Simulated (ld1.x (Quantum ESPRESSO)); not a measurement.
**Br: generating and testing an RRKJ potential**

Do these settings give a usable potential? It is generated, then checked for transferability, scattering, ghosts and hardness.

Method: ld1.x (Quantum ESPRESSO) 7.5, PBE, scalar-relativistic.

**1. Settings**

The settings as typed:

```
element                 : bromine (Br, Z = 35)
type                    : norm-conserving RRKJ (Kleinman–Bylander form)
frozen core             : [Ar] 3d10
valence charge          : 7
reference configuration : 4s2 4p5
partial waves           : 4s (bound): rc 1.30 bohr; 4p (bound): rc 1.70 bohr; 4d channel at 0.4 Ry: rc 1.70 bohr
local potential         : all-electron potential smoothed inside 1.10 bohr (lloc = -1)
core correction         : a·sin(br)/r model core, default radius (core density twice the valence density)
```

The nodes and maxima of the atom's own shells, from an earlier all-electron run, set the scale for the radii.

All-electron outer shells of the reference configuration (PBE, scalar-relativistic, ld1.x):

| shell | level (eV) | outermost node (bohr) | outermost maximum (bohr) |
| --- | --- | --- | --- |
| 3p | -173.49 | 0.21 | 0.48 |
| 3d | -66.72 | – | 0.43 |
| 4s | -20.13 | 0.67 | 1.41 |
| 4p | -7.86 | 0.70 | 1.66 |

**2. Generation**

File Br.in:

```
 &input
   title='Br', zed=35., rel=1, dft='PBE', iswitch=3,
   config='[Ar] 3d10 4s2 4p5 4d-2',
   nld=3, rlderiv=1.85, eminld=-3.0, emaxld=5.0, deld=0.02
 /
 &inputp
   pseudotype=2, tm=.false., rho0=0.001, lloc=-1, rcloc=1.10,
   nlcc=.true.,
   file_pseudopw='Br.UPF', file_wfcaegen='ae.wfc', file_wfcncgen='nc.wfc', file_beta='beta', file_chi='chi'
 /
3
4S  1  0   2.00   0.00  1.30  1.30  0.0
4P  2  1   5.00   0.00  1.70  1.70  0.0
4D  3  2  -2.00   0.40  1.70  1.70  0.0
 &test
   configts(1)='4s2 4p5'
 /
```

The run is started by

```console
$ ld1.x < Br.in > Br.out
```

Output in Br.out (without the banner and most projector matrices):

```text
     Program LD1 v.7.5
     --------------------------- All-electron run ----------------------------

     Br
     scalar relativistic calculation

     atomic number is 35.00
     dft =PBE   lsd =0 sic =0 latt =0  beta=0.20 tr2=1.0E-14
     Exchange-correlation= PBE
                           (   1   4   3   4   0   0   0)
     mesh =1213 r(mesh) =  98.95369 a.u. xmin = -7.00 dx = 0.01250
     1 Ry =  13.60569312 eV, c = 137.03599908

     n l     nl                  e(Ry)          e(Ha)          e(eV)
     1 0     1S 1( 2.00)      -978.8645      -489.4322    -13318.1300
     2 0     2S 1( 2.00)      -127.3806       -63.6903     -1733.1013
     2 1     2P 1( 6.00)      -112.3470       -56.1735     -1528.5587
     3 0     3S 1( 2.00)       -17.4982        -8.7491      -238.0753
     3 1     3P 1( 6.00)       -12.7514        -6.3757      -173.4923
     3 2     3D 1(10.00)        -4.9037        -2.4519       -66.7184
     4 0     4S 1( 2.00)        -1.4798        -0.7399       -20.1342
     4 1     4P 1( 5.00)        -0.5777        -0.2888        -7.8596

     final scf error:  9.2E-15 reached in  38 iterations

     Etot =   -5212.829535 Ry,   -2606.414768 Ha,  -70924.158959 eV

     Ekin =    5325.613312 Ry,    2662.806656 Ha,   72458.660419 eV
     Encl =  -12569.667307 Ry,   -6284.833654 Ha, -171019.036043 eV
     Eh   =    2215.406330 Ry,    1107.703165 Ha,   30142.138670 eV
     Exc  =    -184.181870 Ry,     -92.090935 Ha,   -2505.922004 eV

     normalization and overlap integrals

     s(1S/1S) =  1.000000  <r> =   0.0427  <r2> =    0.0025  r(max) =   0.0279
     s(2S/2S) =  1.000000  <r> =   0.1895  <r2> =    0.0424  r(max) =   0.1584
     s(2P/2P) =  1.000000  <r> =   0.1654  <r2> =    0.0335  r(max) =   0.1280
     s(3S/3S) =  1.000000  <r> =   0.5514  <r2> =    0.3498  r(max) =   0.4817
     s(3P/3P) =  1.000000  <r> =   0.5641  <r2> =    0.3728  r(max) =   0.4817
     s(3D/3D) =  1.000000  <r> =   0.5904  <r2> =    0.4326  r(max) =   0.4305
     s(4S/4S) =  1.000000  <r> =   1.6749  <r2> =    3.2214  r(max) =   1.4115
     s(4P/4P) =  1.000000  <r> =   2.1055  <r2> =    5.2358  r(max) =   1.6606

     ------------------------ End of All-electron run ------------------------

     --------------------- Generating NC pseudopotential ---------------------

      Generating local potential from pseudized AE potential:
      Matching radius rcloc =   1.1000

      Local pseudo, rcloc= 1.099 Estimated cut-off energy=    20.38 Ry

      Computing core charge for nlcc:

       r > 1.06 : true rho core
       r < 1.06 : rho core = a sin(br)/r    a=   9.50  b=   2.55

      Integrated core pseudo-charge :   5.12

      Wfc   4S  rcut= 1.310  Estimated cut-off energy=       25.03 Ry
      Using 4 Bessel functions for this wfc, rho(0) = 0.001
      This function has    0 nodes for 0 < r <    1.310

      Wfc   4P  rcut= 1.681  Estimated cut-off energy=       61.44 Ry
      This function has    0 nodes for 0 < r <    1.681

      Wfc   4D  rcut= 1.681  Estimated cut-off energy=       79.20 Ry
      This function has    0 nodes for 0 < r <    1.681

     ------------------- End of pseudopotential generation -------------------

     [... the all-electron block is printed once more ...]


     Computing logarithmic derivative in   1.84674
     Computing logarithmic derivative in   1.84674
     Computing the partial wave expansion
     R is outside the sphere for l=    0 j= 0.00
     R is outside the sphere for l=    1 j= 0.00
     R is outside the sphere for l=    2 j= 0.00

     ---------------------- Testing the pseudopotential ----------------------

     Br
     scalar relativistic calculation

     atomic number is 35.00   valence charge is  7.00
     dft =PBE   lsd =0 sic =0 latt =0  beta=0.20 tr2=1.0E-14
     mesh =1213 r(mesh) =  98.95369 xmin = -7.00 dx = 0.01250

     n l     nl             e AE (Ry)        e PS (Ry)    De AE-PS (Ry)
     1 0     4S   1( 2.00)       -1.47984       -1.47985        0.00001
     2 1     4P   1( 5.00)       -0.57767       -0.57767        0.00000

     eps = 4.1E-18  iter =  4

     Etot =   -5212.829535 Ry,   -2606.414768 Ha,  -70924.158959 eV
     Etotps =   -34.722083 Ry,     -17.361041 Ha,    -472.418000 eV

     Ekin =       8.816564 Ry,       4.408282 Ha,     119.955467 eV
     Encl =     -57.795748 Ry,     -28.897874 Ha,    -786.351206 eV
     Ehrt =      22.360033 Ry,      11.180017 Ha,     304.223751 eV
     Ecxc =     -13.660870 Ry,      -6.830435 Ha,    -185.865602 eV
     (Ecc =      -7.755549 Ry,      -3.877775 Ha,    -105.519622 eV)
     Epseu=       5.557937 Ry,       2.778969 Ha,      75.619590 eV

     ---------------------- End of pseudopotential test ----------------------
```

It took 2.5 s on 1 thread of AMD EPYC 9R45, shared host. This counts the later configuration tests of the new file too.

Partial waves on a coarse radial grid (AE all-electron, PS pseudo):

```csv
r (bohr),4p AE,4p PS,4s AE,4s PS
0.085,0.2030,0.0009,0.1735,0.0073
0.170,0.0873,0.0041,0.1977,0.0180
0.255,-0.1488,0.0116,-0.1222,0.0356
0.340,-0.3017,0.0261,-0.3652,0.0636
0.425,-0.3361,0.0502,-0.4263,0.1053
0.510,-0.2800,0.0861,-0.3421,0.1626
0.595,-0.1708,0.1347,-0.1759,0.2353
0.680,-0.0377,0.1952,0.0216,0.3209
0.765,0.0999,0.2655,0.2176,0.4150
0.850,0.2302,0.3418,0.3939,0.5115
0.935,0.3472,0.4197,0.5420,0.6041
1.020,0.4480,0.4946,0.6596,0.6874
1.105,0.5322,0.5623,0.7477,0.7572
1.190,0.6004,0.6200,0.8094,0.8112
1.275,0.6537,0.6663,0.8480,0.8481
1.360,0.6936,0.7010,0.8672,0.8672
1.445,0.7215,0.7250,0.8702,0.8702
1.530,0.7389,0.7400,0.8602,0.8602
1.615,0.7474,0.7475,0.8401,0.8401
1.700,0.7484,0.7484,0.8124,0.8124
1.785,0.7431,0.7431,0.7791,0.7791
1.870,0.7327,0.7327,0.7419,0.7419
1.955,0.7182,0.7182,0.7024,0.7024
2.040,0.7005,0.7005,0.6616,0.6616
2.125,0.6803,0.6803,0.6205,0.6205
2.210,0.6583,0.6583,0.5798,0.5798
```

**3. Configuration tests**

File Br.test.in:

```
 &input
   title='Br', zed=35., rel=1, dft='PBE', iswitch=2,
   config='[Ar] 3d10 4s2 4p5 4d-2'
 /
 &test
   file_pseudo='Br.UPF', nconf=8,
   configts(1)='4s2 4p5',
   configts(2)='4s2 4p4',
   configts(3)='4s2 4p3',
   configts(4)='4s2 4p2',
   configts(5)='4s2 4p1',
   configts(6)='4s2 4p5.3',
   configts(7)='4s1 4p6',
   configts(8)='4s1 4p5'
 /
```

The run is started by

```console
$ ld1.x < Br.test.in > Br.test.out
```

Br.test.out, the pseudopotential blocks, each with the warnings that came before it:

```text
     ---------------------- Testing the pseudopotential ----------------------

     Br
     scalar relativistic calculation

     atomic number is 35.00   valence charge is  7.00
     dft =PBE   lsd =0 sic =0 latt =0  beta=0.20 tr2=1.0E-14
     mesh =1213 r(mesh) =  98.95369 xmin = -7.00 dx = 0.01250

     n l     nl             e AE (Ry)        e PS (Ry)    De AE-PS (Ry)
     1 0     4S   1( 2.00)       -1.47984       -1.47985        0.00001
     2 1     4P   1( 5.00)       -0.57767       -0.57767        0.00000

     eps = 5.0E-15  iter = 30

     Etot =   -5212.829535 Ry,   -2606.414768 Ha,  -70924.158959 eV
     Etotps =   -34.722082 Ry,     -17.361041 Ha,    -472.417989 eV

     Ekin =       8.816565 Ry,       4.408282 Ha,     119.955476 eV
     Encl =     -57.795747 Ry,     -28.897874 Ha,    -786.351203 eV
     Ehrt =      22.360033 Ry,      11.180017 Ha,     304.223749 eV
     Ecxc =     -13.660870 Ry,      -6.830435 Ha,    -185.865601 eV
     (Ecc =      -7.755549 Ry,      -3.877775 Ha,    -105.519622 eV)
     Epseu=       5.557937 Ry,       2.778969 Ha,      75.619590 eV

     ---------------------- End of pseudopotential test ----------------------

     ---------------------- Testing the pseudopotential ----------------------

     Br
     [...]
     n l     nl             e AE (Ry)        e PS (Ry)    De AE-PS (Ry)
     1 0     4S   1( 2.00)       -2.23398       -2.23357       -0.00041
     2 1     4P   1( 4.00)       -1.28406       -1.28375       -0.00031

     eps = 1.2E-15  iter = 14

     Etot =   -5211.906836 Ry,   -2605.953418 Ha,  -70911.604995 eV
     Etotps =   -33.799374 Ry,     -16.899687 Ha,    -459.863917 eV
     dEtot_ae =       0.922699 Ry
     dEtot_ps =       0.922707 Ry,   Delta E=      -0.000008 Ry

     [...]
     ---------------------- End of pseudopotential test ----------------------

     ---------------------- Testing the pseudopotential ----------------------

     Br
     [...]
     n l     nl             e AE (Ry)        e PS (Ry)    De AE-PS (Ry)
     1 0     4S   1( 2.00)       -3.07502       -3.07437       -0.00065
     2 1     4P   1( 3.00)       -2.07453       -2.07403       -0.00050

     eps = 2.1E-15  iter =  9

     Etot =   -5210.233974 Ry,   -2605.116987 Ha,  -70888.844544 eV
     Etotps =   -32.126681 Ry,     -16.063340 Ha,    -437.105760 eV
     dEtot_ae =       2.595562 Ry
     dEtot_ps =       2.595401 Ry,   Delta E=       0.000161 Ry

     [...]
     ---------------------- End of pseudopotential test ----------------------

     BEWARE! Errors in PS-KS equations
     Warning: n=1, l=0 expected 0 nodes, found 1
     Warning: n=2, l=1 expected 0 nodes, found 1
     ---------------------- Testing the pseudopotential ----------------------

     Br
     [...]
     n l     nl             e AE (Ry)        e PS (Ry)    De AE-PS (Ry)
     1 0     4S   1( 2.00)       -3.98388       -3.98388        0.00000
     2 1     4P   1( 2.00)       -2.93163       -4.90753        1.97591  !

     eps = 6.8E-16  iter = 21

     Etot =   -5207.736308 Ry,   -2603.868154 Ha,  -70854.862071 eV
     Etotps =   -27.567914 Ry,     -13.783957 Ha,    -375.080573 eV
     dEtot_ae =       5.093227 Ry
     dEtot_ps =       7.154168 Ry,   Delta E=      -2.060941 Ry

     [...]
     ---------------------- End of pseudopotential test ----------------------

     BEWARE! Errors in PS-KS equations
     ---------------------- Testing the pseudopotential ----------------------

     Br
     [...]
     n l     nl             e AE (Ry)        e PS (Ry)    De AE-PS (Ry)
     1 0     4S   1( 2.00)       -4.94764       -6.37371        1.42607  !
     2 1     4P   1( 1.00)       -3.84312       -4.42207        0.57895  !

     eps = 1.5E-16  iter = 51

     Etot =   -5204.353576 Ry,   -2602.176788 Ha,  -70808.837653 eV
     Etotps =   -24.925035 Ry,     -12.462518 Ha,    -339.122382 eV
     dEtot_ae =       8.475960 Ry
     dEtot_ps =       9.797046 Ry,   Delta E=      -1.321087 Ry

     [...]
     ---------------------- End of pseudopotential test ----------------------

     ---------------------- Testing the pseudopotential ----------------------

     Br
     [...]
     n l     nl             e AE (Ry)        e PS (Ry)    De AE-PS (Ry)
     1 0     4S   1( 2.00)       -1.27532       -1.27544        0.00012
     2 1     4P   1( 5.30)       -0.38640       -0.38646        0.00006

     eps = 9.2E-15  iter = 18

     Etot =   -5212.973845 Ry,   -2606.486922 Ha,  -70926.122387 eV
     Etotps =   -34.866426 Ry,     -17.433213 Ha,    -474.381892 eV
     dEtot_ae =      -0.144309 Ry
     dEtot_ps =      -0.144344 Ry,   Delta E=       0.000035 Ry

     [...]
     ---------------------- End of pseudopotential test ----------------------

     ---------------------- Testing the pseudopotential ----------------------

     Br
     [...]
     n l     nl             e AE (Ry)        e PS (Ry)    De AE-PS (Ry)
     1 0     4S   1( 1.00)       -1.53798       -1.53901        0.00103
     2 1     4P   1( 6.00)       -0.62168       -0.62152       -0.00015

     eps = 8.1E-15  iter = 27

     Etot =   -5211.920279 Ry,   -2605.960139 Ha,  -70911.787892 eV
     Etotps =   -33.812161 Ry,     -16.906080 Ha,    -460.037880 eV
     dEtot_ae =       0.909257 Ry
     dEtot_ps =       0.909921 Ry,   Delta E=      -0.000665 Ry

     [...]
     ---------------------- End of pseudopotential test ----------------------

     ---------------------- Testing the pseudopotential ----------------------

     Br
     [...]
     n l     nl             e AE (Ry)        e PS (Ry)    De AE-PS (Ry)
     1 0     4S   1( 1.00)       -2.29409       -2.29469        0.00061
     2 1     4P   1( 5.00)       -1.33246       -1.33204       -0.00042

     eps = 2.6E-15  iter = 14

     Etot =   -5210.951055 Ry,   -2605.475528 Ha,  -70898.600937 eV
     Etotps =   -32.843068 Ry,     -16.421534 Ha,    -446.852710 eV
     dEtot_ae =       1.878480 Ry
     dEtot_ps =       1.879013 Ry,   Delta E=      -0.000533 Ry

     [...]
     ---------------------- End of pseudopotential test ----------------------
```

2 tests gave no usable energy difference (4s2 4p2; 4s2 4p1).

Energies count from the reference configuration 4s2 4p5; the error is all-electron less pseudo.

```csv
valence configuration,charge,ΔE all-electron (eV),error AE − PS (meV)
4s2 4p4,+1,12.554,-0.1
4s2 4p3,+2,35.314,+2.2
4s2 4p5.3,-0.3,-1.963,+0.5
4s1 4p6,0,12.371,-9.0
4s1 4p5,+1,25.558,-7.3
```

**4. Scattering by logarithmic derivatives**

Taken from the files of the generation run. The phase is arctan(r·u′/u) with u = r·R, unwrapped, with energies in Ry. A pole is an energy at which the radial function vanishes at the test radius. The pseudo phase is shifted by a multiple of π to meet the all-electron one at the reference energy. Levels narrower than the energy grid can be missing from the poles. The last column is the largest difference on the grid between −1 and +1 Ry.

| channel | radius (bohr) | reference (Ry) | poles AE | poles PS | window around the reference with phases within 0.05 rad (Ry) | largest difference near zero (rad) |
| --- | --- | --- | --- | --- | --- | --- |
| s | 1.85 | -1.48 | 1.21 | 1.21 | the whole range | 0.000 |
| p | 1.85 | -0.58 | 3.02 | 2.71 | below 3.9 | 0.007 |
| d | 1.85 | 0.40 | none | 4.53 | below 1.5 | 0.005 |

Phases (rad) along the scan:

```csv
E (Ry),p AE,p PS,s AE,s PS
-3.00,1.127,1.124,0.853,0.856
-2.52,1.050,1.047,0.539,0.542
-2.04,0.930,0.927,-0.067,-0.066
-1.56,0.723,0.720,-0.738,-0.738
-1.08,0.336,0.334,-1.115,-1.115
-0.60,-0.279,-0.279,-1.306,-1.305
-0.12,-0.820,-0.821,-1.416,-1.415
0.36,-1.123,-1.127,-1.488,-1.487
0.84,-1.290,-1.297,-1.539,-1.539
1.32,-1.392,-1.402,-1.580,-1.580
1.80,-1.461,-1.474,-1.613,-1.614
2.28,-1.512,-1.529,-1.643,-1.644
2.76,-1.552,-1.575,-1.671,-1.672
3.24,-1.586,-1.617,-1.698,-1.700
3.72,-1.615,-1.659,-1.726,-1.730
4.20,-1.642,-1.708,-1.756,-1.762
4.68,-1.668,-1.774,-1.790,-1.799
```

**5. Plane-wave convergence, by spherical Bessel functions**

This step uses the generator's waves and projectors in a separate script. Basis: spherical Bessel functions vanishing at 20 bohr, q² up to the cutoff; potential fixed at the reference.

All-electron valence levels (Ry): 4s -1.4798, 4p -0.5777. The lowest levels of each channel (Ry) by cutoff; the last column sums, over occupied levels, occupation times the distance from the level at 400 Ry. A positive value at high cutoff is not a bound level.

```csv
cutoff (Ry),s #1,s #2,p #1,d #1,f #1,Σ f·Δε (mRy)
8,-1.4497,-0.0436,-0.5462,0.0707,0.1178,217.7
12,-1.4665,-0.0440,-0.5491,0.0707,0.1178,169.9
18,-1.4770,-0.0579,-0.5560,0.0707,0.1178,114.1
25,-1.4778,-1.1973,-0.5675,0.0707,0.1178,55.2
35,-3.4138,-1.4779,-0.5755,0.0706,0.1178,14.8
40,-4.1811,-1.4785,-0.5766,0.0706,0.1178,8.0
45,-4.5567,-1.4789,-0.5774,0.0706,0.1178,3.3
55,-5.1208,-1.4796,-0.5776,0.0706,0.1178,0.9
70,-5.3719,-1.4798,-0.5777,0.0706,0.1178,0.4
400,-5.4613,-1.4799,-0.5777,0.0706,0.1178,0.0
```

The sum stays within 10 mRy from 40 Ry and within 1 mRy from 55 Ry. The sum leaves out empty levels, which can need more. Ghost test: ghost state, bound below the all-electron valence or empty levels of the same l: s at -74.3 eV.

**6. What came out**

| quantity | value |
| --- | --- |
| cutoffs for 10 and 1 mRy, occupied levels | 40 Ry and 55 Ry |
| bound ghosts | s at -74.30 eV |
| largest test error (AE − PS) | -9.0 meV, for 4s1 4p6 (2 tests unsolved) |
| largest phase difference near zero energy, channels read | 0.007 rad |

In words: A bound ghost (s) makes it unfit for use: electrons can fall into a state that the atom doesn't have. By total energies transferability is good where solved: the largest error is 9.0 meV on 12.4 eV, for 4s1 4p6. Atomic tests can pass in spite of a ghost, since they solve only for the levels asked. Of the tests 2 gave no usable energy difference, which is a warning in itself. By its cutoff, 40 Ry for the looser tolerance, it is of middling hardness. Near zero energy the phases of the channels with partial waves agree within 0.007 rad. These are tests on the free atom; a crystal test is still owed.
